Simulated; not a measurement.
# Th2Si (antifluorite): a single-point run

Wanted: a converged single-point run for Th2Si (antifluorite), and a check of what comes out. The structure is shown as the input types it.

Computed with an electronic-structure code (DFT PBEsol, scalar-relativistic, plane waves, PAW, unless a step's input says otherwise).

2 further runs of the same task are left out: 2 set aside as unsound or not needed.

### 1 Starting point

The structure is cubic, space group Fm-3m (No. 225). The conventional cell has a = 6.949 Å, b = 6.949 Å, c = 6.949 Å, α = 90.00°, β = 90.00°, γ = 90.00°. Th (site symmetry -43m) is surrounded by 4 Si at 3.01 Å. Si (site symmetry m-3m) is surrounded by 8 Th at 3.01 Å.

Coordinates:

```xyz
3
Lattice="0.0000 3.4746 3.4746 3.4746 0.0000 3.4746 3.4746 3.4746 0.0000" Properties=species:S:1:pos:R:3 pbc="T T T"
Th    1.7373    1.7373    1.7373
Th    5.2120    5.2120    5.2120
Si    0.0000    0.0000    0.0000
```

### 2 The calculation

input.yaml

```yaml
crystal:
  lattice:
    - [0.0, 3.4746373225, 3.4746373225]
    - [3.4746373225, 0.0, 3.4746373225]
    - [3.4746373225, 3.4746373225, 0.0]
  atoms:
    - { symbol: Th, position: [0.25, 0.25, 0.25] }
    - { symbol: Th, position: [0.75, 0.75, 0.75] }
    - { symbol: Si, position: [0.0, 0.0, 0.0] }
basis:
  ecutwfc: 420
  ecutrho_ratio: 4
kpoints:
  mp_grid: { grid: [1, 1, 1] }
hamiltonian:
  xc: pbesol
scf:
  occupations: { method: gaussian, width: 0.05 }
  max_iter: 100
output:
  forces: true
  stress: true
```

Command:

```
$ dft run input.yaml --threads 4 --pin off --max-ram 4096MiB --backend cpu --events-out ev --progress --plain --runs-dir out
```

What happens when this is run?

The program finished normally. It gives a pressure of -38 GPa, which is large.

In the input, kpoints.mp_grid.grid is [1, 1, 1]. One k-point can't sample the Brillouin zone of so small a cell.

To check: set kpoints.mp_grid.grid to [8, 8, 8].

Of two timed runs behind this (inputs of 3 atoms), the shorter took 0.36 s of wall time and the longer 1.4 s, on 4 threads of Intel Xeon 6975P-C (Granite Rapids). Among them: PBEsol single point, 1.4 s. The hosts were shared, and the program was a development build.
